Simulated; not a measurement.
# Mo2WS6: the cost of one run

Program: an electronic-structure code. Level of theory: DFT PBE, scalar-relativistic, plane waves, PAW. These are calculated values, not measurements.

1 further run of the same task is left out (set aside as unsound or not needed). Runs told in other sessions of the task aren't counted.

### 1 The system as given

It takes space group R32 (No. 155, trigonal). Conventional cell: a = 5.520 Å, b = 5.520 Å, c = 23.311 Å, α = 90.00°, β = 90.00°, γ = 120.00°. Mo (site symmetry 3) is surrounded by 6 S at 2.42 Å. W (site symmetry 32) is surrounded by 6 S at 2.41 Å. S (site symmetry 1) is surrounded by 1 W at 2.41 Å and 2 Mo at 2.42 Å.

Coordinates:

```
Mo W S
1.0
     2.76008    1.59353    7.77019
    -2.76008    1.59353    7.77019
     0.00000   -3.18706    7.77019
Mo W S
2 1 6
Cartesian
  0.0000 0.0000 7.7702
  0.0000 0.0000 15.5404
  0.0000 0.0000 0.0000
  0.9227 1.5935 9.3349
  -1.8414 0.0023 9.3349
  0.9187 -1.5959 9.3349
  0.9187 1.5959 13.9757
  -1.8414 -0.0023 13.9757
  0.9227 -1.5935 13.9757
```

The cell was relaxed beforehand at this level, from a generated guess; it is a trial structure. At a tolerance of 0.02 Å it has space group R32 (No. 155); it has 22.78 Å³/atom, an uncorrected energy of -0.87 eV/atom over the elements.

### 2 Bands, states and charges

input.yaml

```yaml
crystal:
  lattice:
    - [2.7600753252, 1.593530232, 7.7701935768]
    - [-2.7600753252, 1.593530232, 7.7701935768]
    - [0.0, -3.1870604639, 7.7701935768]
  atoms:
    - { symbol: Mo, position: [0.3333333979, 0.3333333979, 0.3333333979] }
    - { symbol: Mo, position: [0.6666666021, 0.6666666021, 0.6666666021] }
    - { symbol: W, position: [0.0, 0.0, 0.0] }
    - { symbol: S, position: [0.7342780453, 0.399968976, 0.0671219735] }
    - { symbol: S, position: [0.0671219735, 0.7342780453, 0.399968976] }
    - { symbol: S, position: [0.399968976, 0.0671219735, 0.7342780453] }
    - { symbol: S, position: [0.9328780265, 0.600031024, 0.2657219547] }
    - { symbol: S, position: [0.2657219547, 0.9328780265, 0.600031024] }
    - { symbol: S, position: [0.600031024, 0.2657219547, 0.9328780265] }
basis:
  ecutwfc: 420
kpoints:
  mp_grid: { grid: [6, 6, 6] }
  band_path:
    path:
      - [[0.0, 0.0, 0.0], [0.5, 0.5, 0.5], [0.80529413, 0.19470587, 0.5]]
      - [[0.5, -0.19470587, 0.19470587], [0.5, 0.0, 0.0], [0.0, 0.0, 0.0], [0.34735294, -0.34735294, 0.0]]
      - [[0.65264706, 0.0, 0.34735294], [0.5, 0.0, 0.5], [0.0, 0.0, 0.0]]
    npoints: 14
hamiltonian:
  xc: pbe
scf:
  occupations: { method: gaussian, width: 0.02 }
  n_extra_bands: 22
output:
  forces: true
  stress: true
  eigenvalues: true
  populations: true
  dos: { projected: true, de: 0.02, nscf_kmesh: { grid: [9, 9, 9] } }
  bader: true
  write_density: true
  write_potential: true
  elf: true
  volumetric_format: npy
```

Launch:

```
$ dft run input.yaml --threads 4 --pin off --max-ram 8192MiB --backend cpu --events-out ev --progress --plain --runs-dir out
```

What time and memory should one allow on 4 threads of Intel Xeon at 2.70GHz, shared host?

About 83 s, with a peak of 1.2 GiB.
